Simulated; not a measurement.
# Si63S defect cell: magnetic states


Program: an electronic-structure code. Level of theory: DFT PBE, scalar-relativistic, plane waves, PAW. These are calculated values, not measurements.

### Step 1. The starting structure

The structure is cubic, space group P-43m (No. 215). The conventional cell has a = 10.862 Å, b = 10.862 Å, c = 10.862 Å, α = 90.00°, β = 90.00°, γ = 90.00°. S (site symmetry -43m) has 4 Si at 2.35 Å as nearest neighbours. Around Si (site symmetry 3m) lie 1 S at 2.35 Å and 3 Si at 2.35 Å. Si (site symmetry m) is surrounded by 4 Si at 2.35 Å. Si (site symmetry -42m) is surrounded by 4 Si at 2.35 Å. Si (site symmetry 3m) has 4 Si at 2.35 Å as nearest neighbours. Only part of the 10 independent sites is listed.

Coordinates:

```xyz
64
Lattice="10.8620 0.0000 0.0000 0.0000 10.8620 0.0000 0.0000 0.0000 10.8620" Properties=species:S:1:pos:R:3 pbc="T T T"
S     0.0000    0.0000    0.0000
Si    1.3578    1.3578    1.3578
Si    1.3578    9.5043    9.5043
Si    9.5043    1.3578    9.5043
Si    9.5043    9.5043    1.3578
Si    0.0000    2.7155    2.7155
Si    0.0000    2.7155    8.1465
Si    0.0000    8.1465    2.7155
Si    0.0000    8.1465    8.1465
Si    2.7155    0.0000    2.7155
Si    2.7155    0.0000    8.1465
Si    8.1465    0.0000    2.7155
Si    8.1465    0.0000    8.1465
Si    2.7155    2.7155    0.0000
Si    2.7155    8.1465    0.0000
Si    8.1465    2.7155    0.0000
Si    8.1465    8.1465    0.0000
Si    1.3578    1.3578    6.7888
Si    1.3578    6.7888    1.3578
Si    6.7888    1.3578    1.3578
Si    1.3578    4.0732    9.5043
Si    1.3578    9.5043    4.0732
Si    6.7888    9.5043    9.5043
Si    4.0732    1.3578    9.5043
Si    9.5043    1.3578    4.0732
Si    9.5043    6.7888    9.5043
Si    4.0732    9.5043    1.3578
Si    9.5043    4.0732    1.3578
Si    9.5043    9.5043    6.7888
Si    0.0000    0.0000    5.4310
Si    0.0000    5.4310    0.0000
Si    5.4310    0.0000    0.0000
Si    1.3578    6.7888    6.7888
Si    6.7888    1.3578    6.7888
Si    6.7888    6.7888    1.3578
Si    1.3578    4.0732    4.0732
Si    6.7888    4.0732    9.5043
Si    6.7888    9.5043    4.0732
Si    4.0732    1.3578    4.0732
Si    4.0732    6.7888    9.5043
Si    9.5043    6.7888    4.0732
Si    4.0732    4.0732    1.3578
Si    4.0732    9.5043    6.7888
Si    9.5043    4.0732    6.7888
Si    5.4310    2.7155    2.7155
Si    5.4310    2.7155    8.1465
Si    5.4310    8.1465    2.7155
Si    5.4310    8.1465    8.1465
Si    2.7155    5.4310    2.7155
Si    2.7155    5.4310    8.1465
Si    8.1465    5.4310    2.7155
Si    8.1465    5.4310    8.1465
Si    2.7155    2.7155    5.4310
Si    2.7155    8.1465    5.4310
Si    8.1465    2.7155    5.4310
Si    8.1465    8.1465    5.4310
Si    6.7888    6.7888    6.7888
Si    6.7888    4.0732    4.0732
Si    4.0732    6.7888    4.0732
Si    4.0732    4.0732    6.7888
Si    0.0000    5.4310    5.4310
Si    5.4310    0.0000    5.4310
Si    5.4310    5.4310    0.0000
Si    5.4310    5.4310    5.4310
```

### Step 2. Relaxing the atoms: Si63S defect cell, no spin

input.yaml reads:

```yaml
crystal:
  lattice:
    - [10.862, 0.0, 0.0]
    - [0.0, 10.862, 0.0]
    - [0.0, 0.0, 10.862]
  atoms:
    - { symbol: S, position: [0.0, 0.0, 0.0] }
    - { symbol: Si, position: [0.125, 0.125, 0.125] }
    - { symbol: Si, position: [0.125, 0.875, 0.875] }
    - { symbol: Si, position: [0.875, 0.125, 0.875] }
    - { symbol: Si, position: [0.875, 0.875, 0.125] }
    - { symbol: Si, position: [0.0, 0.25, 0.25] }
    - { symbol: Si, position: [0.0, 0.25, 0.75] }
    - { symbol: Si, position: [0.0, 0.75, 0.25] }
    - { symbol: Si, position: [0.0, 0.75, 0.75] }
    - { symbol: Si, position: [0.25, 0.0, 0.25] }
    - { symbol: Si, position: [0.25, 0.0, 0.75] }
    - { symbol: Si, position: [0.75, 0.0, 0.25] }
    - { symbol: Si, position: [0.75, 0.0, 0.75] }
    - { symbol: Si, position: [0.25, 0.25, 0.0] }
    - { symbol: Si, position: [0.25, 0.75, 0.0] }
    - { symbol: Si, position: [0.75, 0.25, 0.0] }
    - { symbol: Si, position: [0.75, 0.75, 0.0] }
    - { symbol: Si, position: [0.125, 0.125, 0.625] }
    - { symbol: Si, position: [0.125, 0.625, 0.125] }
    - { symbol: Si, position: [0.625, 0.125, 0.125] }
    - { symbol: Si, position: [0.125, 0.375, 0.875] }
    - { symbol: Si, position: [0.125, 0.875, 0.375] }
    - { symbol: Si, position: [0.625, 0.875, 0.875] }
    - { symbol: Si, position: [0.375, 0.125, 0.875] }
    - { symbol: Si, position: [0.875, 0.125, 0.375] }
    - { symbol: Si, position: [0.875, 0.625, 0.875] }
    - { symbol: Si, position: [0.375, 0.875, 0.125] }
    - { symbol: Si, position: [0.875, 0.375, 0.125] }
    - { symbol: Si, position: [0.875, 0.875, 0.625] }
    - { symbol: Si, position: [0.0, 0.0, 0.5] }
    - { symbol: Si, position: [0.0, 0.5, 0.0] }
    - { symbol: Si, position: [0.5, 0.0, 0.0] }
    - { symbol: Si, position: [0.125, 0.625, 0.625] }
    - { symbol: Si, position: [0.625, 0.125, 0.625] }
    - { symbol: Si, position: [0.625, 0.625, 0.125] }
    - { symbol: Si, position: [0.125, 0.375, 0.375] }
    - { symbol: Si, position: [0.625, 0.375, 0.875] }
    - { symbol: Si, position: [0.625, 0.875, 0.375] }
    - { symbol: Si, position: [0.375, 0.125, 0.375] }
    - { symbol: Si, position: [0.375, 0.625, 0.875] }
    - { symbol: Si, position: [0.875, 0.625, 0.375] }
    - { symbol: Si, position: [0.375, 0.375, 0.125] }
    - { symbol: Si, position: [0.375, 0.875, 0.625] }
    - { symbol: Si, position: [0.875, 0.375, 0.625] }
    - { symbol: Si, position: [0.5, 0.25, 0.25] }
    - { symbol: Si, position: [0.5, 0.25, 0.75] }
    - { symbol: Si, position: [0.5, 0.75, 0.25] }
    - { symbol: Si, position: [0.5, 0.75, 0.75] }
    - { symbol: Si, position: [0.25, 0.5, 0.25] }
    - { symbol: Si, position: [0.25, 0.5, 0.75] }
    - { symbol: Si, position: [0.75, 0.5, 0.25] }
    - { symbol: Si, position: [0.75, 0.5, 0.75] }
    - { symbol: Si, position: [0.25, 0.25, 0.5] }
    - { symbol: Si, position: [0.25, 0.75, 0.5] }
    - { symbol: Si, position: [0.75, 0.25, 0.5] }
    - { symbol: Si, position: [0.75, 0.75, 0.5] }
    - { symbol: Si, position: [0.625, 0.625, 0.625] }
    - { symbol: Si, position: [0.625, 0.375, 0.375] }
    - { symbol: Si, position: [0.375, 0.625, 0.375] }
    - { symbol: Si, position: [0.375, 0.375, 0.625] }
    - { symbol: Si, position: [0.0, 0.5, 0.5] }
    - { symbol: Si, position: [0.5, 0.0, 0.5] }
    - { symbol: Si, position: [0.5, 0.5, 0.0] }
    - { symbol: Si, position: [0.5, 0.5, 0.5] }
scf:
  occupations: { method: fixed }
output:
  forces: true
  stress: false
  eigenvalues: true
  efg: {}
kpoints:
  mp_grid: { grid: [2, 2, 2], shift: [0.5, 0.5, 0.5] }
hamiltonian:
  xc: pbe
relax:
  f_tol: 0.01
  max_steps: 60
```

On the command line:

```
$ dft run input.yaml --threads 8 --pin off --max-ram 16384MiB --backend cpu --events-out ev --progress --plain --runs-dir out
```

Output (excerpt; [...] marks lines left out):

```text
Warning: RAYON_NUM_THREADS=8 ignored (pool sized by the plan → 8); use --threads N
[...]
Pseudopotentials: kind: paw
Pseudopotential: S, paw, valence charge 6, recommended cutoff 420 eV (normal), S.paw
Pseudopotential: Si, paw, valence charge 4, recommended cutoff 420 eV (normal), Si.paw
Functional definition: PBE
[...]
Crystal: 64 atoms, lattice volume = 1281.532 Å³
Basis set: ecut = 420 eV, 25173 PW (Γ), exchange–correlation on 150×150×150 points (8 copies of the dense FFT grid, shifted against one another)
Bands: 193, of which v1, the nominal top of the filled ones, is band 129 counted from 1 (128 counted from 0)
Symmetry: 24 space group operations
Space group: P-43m (ITA 215), of the structure as read, at distance tolerance 1.1e-4 Å
k-points: 1 of 8 (time reversal used)
[...]
SCF iter   1: F=—  HF=-40956.514185 eV  |F-HF|=—  |Δ(HF+E_count)|=         —  Δρ=2.07e-3  dr2=1.42e-1  ethr=1.77e-3  ⟨swp⟩=5.0  Hψ=711  notcnv=0  defer=62
[...]
relax step   1: F+E_penalty+E_count = -40956.49763254 eV  Δ(F+E_penalty+E_count) = +0.000e0 eV  max|allowed force component| = 5.221e-1 eV/Å  Δτ_max = 0.0000 Å  (6 SCF iters, dr2 threshold 2.50e-6 eV, accepted)
[...]
relax step   4: F+E_penalty+E_count = -40956.67780232 eV  Δ(F+E_penalty+E_count) = -2.327e-5 eV  max|allowed force component| = 1.657e-2 eV/Å  Δτ_max = 0.0026 Å  (5 SCF iters, accepted)
[...]
    - { symbol: Si, position: [0.4995401383032198, 0.25008487364577175, 0.25008487364577175] }
    - { symbol: Si, position: [0.5004598616967803, 0.25008487364577175, 0.7499151263542283] }
    - { symbol: Si, position: [0.5004598616967803, 0.7499151263542283, 0.25008487364577175] }
    - { symbol: Si, position: [0.4995401383032198, 0.7499151263542283, 0.7499151263542283] }
    - { symbol: Si, position: [0.25008487364577175, 0.4995401383032198, 0.25008487364577175] }
    - { symbol: Si, position: [0.25008487364577175, 0.5004598616967803, 0.7499151263542283] }
    - { symbol: Si, position: [0.7499151263542283, 0.5004598616967803, 0.25008487364577175] }
    - { symbol: Si, position: [0.7499151263542283, 0.4995401383032198, 0.7499151263542283] }
    - { symbol: Si, position: [0.25008487364577175, 0.25008487364577175, 0.4995401383032198] }
    - { symbol: Si, position: [0.25008487364577175, 0.7499151263542283, 0.5004598616967803] }
    - { symbol: Si, position: [0.7499151263542283, 0.25008487364577175, 0.5004598616967803] }
    - { symbol: Si, position: [0.7499151263542283, 0.7499151263542283, 0.4995401383032198] }
    - { symbol: Si, position: [0.625063202008377, 0.625063202008377, 0.625063202008377] }
    - { symbol: Si, position: [0.625063202008377, 0.37493679799162316, 0.37493679799162316] }
    - { symbol: Si, position: [0.37493679799162316, 0.625063202008377, 0.37493679799162316] }
    - { symbol: Si, position: [0.37493679799162316, 0.37493679799162316, 0.625063202008377] }
    - { symbol: Si, position: [-1.673917474535556e-20, 0.5, 0.5] }
    - { symbol: Si, position: [0.5, 3.997151168448096e-20, 0.5] }
    - { symbol: Si, position: [0.5, 0.5, 3.470168123072764e-21] }
    - { symbol: Si, position: [0.5, 0.5, 0.5] }
```

Run time: 58 s. Hardware: 8 threads of Arm Neoverse N1, shared host; peak memory 1.6 GiB.

The steps of the relaxation:

```csv
step,E - E(step 1) (eV/cell),largest force component (eV/Å)
1,0.0000,0.5221
2,-0.1519,0.2025
3,-0.1801,0.0155
4,-0.1802,0.0166
5,-0.1805,0.0001
```

Step 1 is the start.

### Step 3. Relaxing the atoms: total moment held at 1 μB, charge +1

It takes the final geometry of step 2: starting moments are set anew.

input.yaml reads:

```yaml
crystal:
  lattice:
    - [10.862, 0.0, 0.0]
    - [0.0, 10.862, 0.0]
    - [0.0, 0.0, 10.862]
  atoms:
    - { symbol: S, position: [0.0, 0.0, 0.0], spin: 1.0 }
    - { symbol: Si, position: [0.1301460941, 0.1301460941, 0.1301460941] }
    - { symbol: Si, position: [0.1301460941, 0.8698539059, 0.8698539059] }
    - { symbol: Si, position: [0.8698539059, 0.1301460941, 0.8698539059] }
    - { symbol: Si, position: [0.8698539059, 0.8698539059, 0.1301460941] }
    - { symbol: Si, position: [-0.0014308922, 0.2501763724, 0.2501763724] }
    - { symbol: Si, position: [0.0014308922, 0.2501763724, 0.7498236276] }
    - { symbol: Si, position: [0.0014308922, 0.7498236276, 0.2501763724] }
    - { symbol: Si, position: [-0.0014308922, 0.7498236276, 0.7498236276] }
    - { symbol: Si, position: [0.2501763724, -0.0014308922, 0.2501763724] }
    - { symbol: Si, position: [0.2501763724, 0.0014308922, 0.7498236276] }
    - { symbol: Si, position: [0.7498236276, 0.0014308922, 0.2501763724] }
    - { symbol: Si, position: [0.7498236276, -0.0014308922, 0.7498236276] }
    - { symbol: Si, position: [0.2501763724, 0.2501763724, -0.0014308922] }
    - { symbol: Si, position: [0.2501763724, 0.7498236276, 0.0014308922] }
    - { symbol: Si, position: [0.7498236276, 0.2501763724, 0.0014308922] }
    - { symbol: Si, position: [0.7498236276, 0.7498236276, -0.0014308922] }
    - { symbol: Si, position: [0.1253548922, 0.1253548922, 0.6245155464] }
    - { symbol: Si, position: [0.1253548922, 0.6245155464, 0.1253548922] }
    - { symbol: Si, position: [0.6245155464, 0.1253548922, 0.1253548922] }
    - { symbol: Si, position: [0.1253548922, 0.3754844536, 0.8746451078] }
    - { symbol: Si, position: [0.1253548922, 0.8746451078, 0.3754844536] }
    - { symbol: Si, position: [0.6245155464, 0.8746451078, 0.8746451078] }
    - { symbol: Si, position: [0.3754844536, 0.1253548922, 0.8746451078] }
    - { symbol: Si, position: [0.8746451078, 0.1253548922, 0.3754844536] }
    - { symbol: Si, position: [0.8746451078, 0.6245155464, 0.8746451078] }
    - { symbol: Si, position: [0.3754844536, 0.8746451078, 0.1253548922] }
    - { symbol: Si, position: [0.8746451078, 0.3754844536, 0.1253548922] }
    - { symbol: Si, position: [0.8746451078, 0.8746451078, 0.6245155464] }
    - { symbol: Si, position: [0.0, 0.0, 0.5] }
    - { symbol: Si, position: [0.0, 0.5, 0.0] }
    - { symbol: Si, position: [0.5, 0.0, 0.0] }
    - { symbol: Si, position: [0.125030694, 0.6254703774, 0.6254703774] }
    - { symbol: Si, position: [0.6254703774, 0.125030694, 0.6254703774] }
    - { symbol: Si, position: [0.6254703774, 0.6254703774, 0.125030694] }
    - { symbol: Si, position: [0.125030694, 0.3745296226, 0.3745296226] }
    - { symbol: Si, position: [0.6254703774, 0.3745296226, 0.874969306] }
    - { symbol: Si, position: [0.6254703774, 0.874969306, 0.3745296226] }
    - { symbol: Si, position: [0.3745296226, 0.125030694, 0.3745296226] }
    - { symbol: Si, position: [0.3745296226, 0.6254703774, 0.874969306] }
    - { symbol: Si, position: [0.874969306, 0.6254703774, 0.3745296226] }
    - { symbol: Si, position: [0.3745296226, 0.3745296226, 0.125030694] }
    - { symbol: Si, position: [0.3745296226, 0.874969306, 0.6254703774] }
    - { symbol: Si, position: [0.874969306, 0.3745296226, 0.6254703774] }
    - { symbol: Si, position: [0.4995401383, 0.2500848736, 0.2500848736] }
    - { symbol: Si, position: [0.5004598617, 0.2500848736, 0.7499151264] }
    - { symbol: Si, position: [0.5004598617, 0.7499151264, 0.2500848736] }
    - { symbol: Si, position: [0.4995401383, 0.7499151264, 0.7499151264] }
    - { symbol: Si, position: [0.2500848736, 0.4995401383, 0.2500848736] }
    - { symbol: Si, position: [0.2500848736, 0.5004598617, 0.7499151264] }
    - { symbol: Si, position: [0.7499151264, 0.5004598617, 0.2500848736] }
    - { symbol: Si, position: [0.7499151264, 0.4995401383, 0.7499151264] }
    - { symbol: Si, position: [0.2500848736, 0.2500848736, 0.4995401383] }
    - { symbol: Si, position: [0.2500848736, 0.7499151264, 0.5004598617] }
    - { symbol: Si, position: [0.7499151264, 0.2500848736, 0.5004598617] }
    - { symbol: Si, position: [0.7499151264, 0.7499151264, 0.4995401383] }
    - { symbol: Si, position: [0.625063202, 0.625063202, 0.625063202] }
    - { symbol: Si, position: [0.625063202, 0.374936798, 0.374936798] }
    - { symbol: Si, position: [0.374936798, 0.625063202, 0.374936798] }
    - { symbol: Si, position: [0.374936798, 0.374936798, 0.625063202] }
    - { symbol: Si, position: [0.0, 0.5, 0.5] }
    - { symbol: Si, position: [0.5, 0.0, 0.5] }
    - { symbol: Si, position: [0.5, 0.5, 0.0] }
    - { symbol: Si, position: [0.5, 0.5, 0.5] }
magnetization:
  spin_polarized: true
  initial_magnetization: 1
  spin_locking: { lock_magnetization: hard }
total_charge: 1
scf:
  occupations: { method: fixed }
output:
  forces: true
  stress: false
  eigenvalues: true
  efg: {}
  charged_corrections: { epsilon: 11.7 }
kpoints:
  mp_grid: { grid: [2, 2, 2], shift: [0.5, 0.5, 0.5] }
hamiltonian:
  xc: pbe
relax:
  f_tol: 0.01
  max_steps: 60
```

On the command line:

```
$ dft run input.yaml --threads 8 --pin off --max-ram 16384MiB --backend cpu --events-out ev --progress --plain --runs-dir out
```

Output (excerpt; [...] marks lines left out):

```text
Warning: RAYON_NUM_THREADS=8 ignored (pool sized by the plan → 8); use --threads N
[...]
Pseudopotentials: kind: paw
Pseudopotential: S, paw, valence charge 6, recommended cutoff 420 eV (normal), S.paw
Pseudopotential: Si, paw, valence charge 4, recommended cutoff 420 eV (normal), Si.paw
Functional definition: PBE
[...]
Crystal: 64 atoms, lattice volume = 1281.532 Å³
Basis set: ecut = 420 eV, 25173 PW (Γ), exchange–correlation on 150×150×150 points (8 copies of the dense FFT grid, shifted against one another)
Bands: 193, of which v1, the nominal top of the filled ones, is band 129 counted from 1 (128 counted from 0)
Symmetry: 24 space group operations
Space group: P-43m (ITA 215), of the structure as read, at distance tolerance 1.1e-4 Å
Magnetic group: BNS 215.70 (UNI 1572), of the structure as read, at distance tolerance 1.1e-4 Å
k-points: 1 of 8 (time reversal used)
[...]
    - { symbol: Si, position: [0.7497380246143032, 0.49973951720145254, 0.7497380246143032] }
    - { symbol: Si, position: [0.25026197538569694, 0.25026197538569694, 0.49973951720145254] }
    - { symbol: Si, position: [0.25026197538569694, 0.7497380246143032, 0.5002604827985476] }
    - { symbol: Si, position: [0.7497380246143032, 0.25026197538569694, 0.5002604827985476] }
    - { symbol: Si, position: [0.7497380246143032, 0.7497380246143032, 0.49973951720145254] }
    - { symbol: Si, position: [0.6248778306875218, 0.6248778306875218, 0.6248778306875218] }
    - { symbol: Si, position: [0.6248778306875218, 0.37512216931247827, 0.37512216931247827] }
    - { symbol: Si, position: [0.37512216931247827, 0.6248778306875218, 0.37512216931247827] }
    - { symbol: Si, position: [0.37512216931247827, 0.37512216931247827, 0.6248778306875218] }
    - { symbol: Si, position: [-1.8715513472750818e-21, 0.5, 0.5] }
    - { symbol: Si, position: [0.5, -4.678878368188018e-21, 0.5] }
    - { symbol: Si, position: [0.5, 0.5, -3.1192522454585975e-22] }
    - { symbol: Si, position: [0.5, 0.5, 0.5] }
```

It took 75 s on 8 threads of Arm Neoverse N1, shared host; peak memory 2.7 GiB.

Relaxation path:

| step | energy from step 1 (eV/cell) | largest force component (eV/Å) |
| --- | --- | --- |
| 1 | 0.0000 | 0.1328 |
| 2 | -0.0148 | 0.0320 |
| 3 | -0.0157 | 0.0043 |

Step 1 is the start.

(Continued in part 2 of 2.)
